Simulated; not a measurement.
# SbC53 (Diamond): the cost of one run

Method: DFT, PBE, plane-wave PAW, default files, scalar-relativistic, as far as a step names no other.

**1. The structure to begin with**

It takes space group F-43m (No. 216, cubic). Conventional cell: a = 10.700 Å, b = 10.700 Å, c = 10.700 Å, α = 90.00°, β = 90.00°, γ = 90.00°. Around Sb (site symmetry -43m) lie 4 C at 1.54 Å. C (site symmetry m) is surrounded by 4 C at 1.54 Å. C (site symmetry 3m) is surrounded by 4 C at 1.54 Å. C (site symmetry 2mm) has 4 C at 1.54 Å as nearest neighbours. C (site symmetry 3m) has 1 Sb at 1.54 Å and 3 C at 1.54 Å as nearest neighbours. Only part of the 10 independent sites is listed.

Coordinates:

```cif
data_structure
_symmetry_space_group_name_H-M 'F-43m'
_symmetry_Int_Tables_number 216
_cell_length_a 10.7002
_cell_length_b 10.7002
_cell_length_c 10.7002
_cell_angle_alpha 90.000
_cell_angle_beta 90.000
_cell_angle_gamma 90.000
_cell_volume 1225.12
loop_
_atom_site_label
_atom_site_type_symbol
_atom_site_symmetry_multiplicity
_atom_site_Wyckoff_symbol
_atom_site_fract_x
_atom_site_fract_y
_atom_site_fract_z
_atom_site_occupancy
Sb1 Sb 4 a 0.00000 0.00000 0.00000 1
C1 C 48 h 0.16667 0.00000 0.16667 1
C2 C 16 e 0.83333 0.33333 0.16667 1
C3 C 16 e 0.16667 0.16667 0.33333 1
C4 C 24 f 0.50000 0.16667 0.00000 1
C5 C 16 e 0.08333 0.41667 0.58333 1
C6 C 24 g 0.25000 0.41667 0.75000 1
C7 C 48 h 0.58333 0.25000 0.91667 1
C8 C 16 e 0.41667 0.08333 0.91667 1
C9 C 4 c 0.25000 0.25000 0.25000 1
```

Atom 1 of the input is the impurity.

**2. Gradients at the starting positions**

File input.yaml:

```yaml
crystal:
  lattice:
    - [0.0, 5.35011, 5.35011]
    - [5.35011, 0.0, 5.35011]
    - [5.35011, 5.35011, 0.0]
  atoms:
    - { symbol: Sb, position: [0.0, 0.0, 0.0], spin: 1.0 }
    - { symbol: C, position: [0.0, 0.0, 0.3333333333] }
    - { symbol: C, position: [0.0, 0.0, 0.6666666667] }
    - { symbol: C, position: [0.0, 0.3333333333, 0.0] }
    - { symbol: C, position: [0.0, 0.3333333333, 0.3333333333] }
    - { symbol: C, position: [0.0, 0.3333333333, 0.6666666667] }
    - { symbol: C, position: [0.0, 0.6666666667, 0.0] }
    - { symbol: C, position: [0.0, 0.6666666667, 0.3333333333] }
    - { symbol: C, position: [0.0, 0.6666666667, 0.6666666667] }
    - { symbol: C, position: [0.3333333333, 0.0, 0.0] }
    - { symbol: C, position: [0.3333333333, 0.0, 0.3333333333] }
    - { symbol: C, position: [0.3333333333, 0.0, 0.6666666667] }
    - { symbol: C, position: [0.3333333333, 0.3333333333, 0.0] }
    - { symbol: C, position: [0.3333333333, 0.3333333333, 0.3333333333] }
    - { symbol: C, position: [0.3333333333, 0.3333333333, 0.6666666667] }
    - { symbol: C, position: [0.3333333333, 0.6666666667, 0.0] }
    - { symbol: C, position: [0.3333333333, 0.6666666667, 0.3333333333] }
    - { symbol: C, position: [0.3333333333, 0.6666666667, 0.6666666667] }
    - { symbol: C, position: [0.6666666667, 0.0, 0.0] }
    - { symbol: C, position: [0.6666666667, 0.0, 0.3333333333] }
    - { symbol: C, position: [0.6666666667, 0.0, 0.6666666667] }
    - { symbol: C, position: [0.6666666667, 0.3333333333, 0.0] }
    - { symbol: C, position: [0.6666666667, 0.3333333333, 0.3333333333] }
    - { symbol: C, position: [0.6666666667, 0.3333333333, 0.6666666667] }
    - { symbol: C, position: [0.6666666667, 0.6666666667, 0.0] }
    - { symbol: C, position: [0.6666666667, 0.6666666667, 0.3333333333] }
    - { symbol: C, position: [0.6666666667, 0.6666666667, 0.6666666667] }
    - { symbol: C, position: [0.0833333333, 0.0833333333, 0.0833333333] }
    - { symbol: C, position: [0.0833333333, 0.0833333333, 0.4166666667] }
    - { symbol: C, position: [0.0833333333, 0.0833333333, 0.75] }
    - { symbol: C, position: [0.0833333333, 0.4166666667, 0.0833333333] }
    - { symbol: C, position: [0.0833333333, 0.4166666667, 0.4166666667] }
    - { symbol: C, position: [0.0833333333, 0.4166666667, 0.75] }
    - { symbol: C, position: [0.0833333333, 0.75, 0.0833333333] }
    - { symbol: C, position: [0.0833333333, 0.75, 0.4166666667] }
    - { symbol: C, position: [0.0833333333, 0.75, 0.75] }
    - { symbol: C, position: [0.4166666667, 0.0833333333, 0.0833333333] }
    - { symbol: C, position: [0.4166666667, 0.0833333333, 0.4166666667] }
    - { symbol: C, position: [0.4166666667, 0.0833333333, 0.75] }
    - { symbol: C, position: [0.4166666667, 0.4166666667, 0.0833333333] }
    - { symbol: C, position: [0.4166666667, 0.4166666667, 0.4166666667] }
    - { symbol: C, position: [0.4166666667, 0.4166666667, 0.75] }
    - { symbol: C, position: [0.4166666667, 0.75, 0.0833333333] }
    - { symbol: C, position: [0.4166666667, 0.75, 0.4166666667] }
    - { symbol: C, position: [0.4166666667, 0.75, 0.75] }
    - { symbol: C, position: [0.75, 0.0833333333, 0.0833333333] }
    - { symbol: C, position: [0.75, 0.0833333333, 0.4166666667] }
    - { symbol: C, position: [0.75, 0.0833333333, 0.75] }
    - { symbol: C, position: [0.75, 0.4166666667, 0.0833333333] }
    - { symbol: C, position: [0.75, 0.4166666667, 0.4166666667] }
    - { symbol: C, position: [0.75, 0.4166666667, 0.75] }
    - { symbol: C, position: [0.75, 0.75, 0.0833333333] }
    - { symbol: C, position: [0.75, 0.75, 0.4166666667] }
    - { symbol: C, position: [0.75, 0.75, 0.75] }
magnetization:
  spin_polarized: true
kpoints:
  mp_grid: { grid: [3, 3, 3] }
scf:
  occupations: { method: fermi_dirac, width: 0.01 }
hamiltonian:
  xc: pbe
  pseudopotentials: { kind: paw }
output:
  forces: true
  stress: true
  populations: true
  efg: { quadrupole_moments_barn: { Sb: -0.543 }, contact_densities: true }
```

Started as:

```sh
dft run input.yaml --threads 1 --pin off --max-ram 3072MiB --backend cpu --events-out ev --progress --plain --runs-dir out
```

What time and memory should one allow on 1 thread of Arm Neoverse V1, shared host?

About 99 s, with a peak of 0.89 GiB.
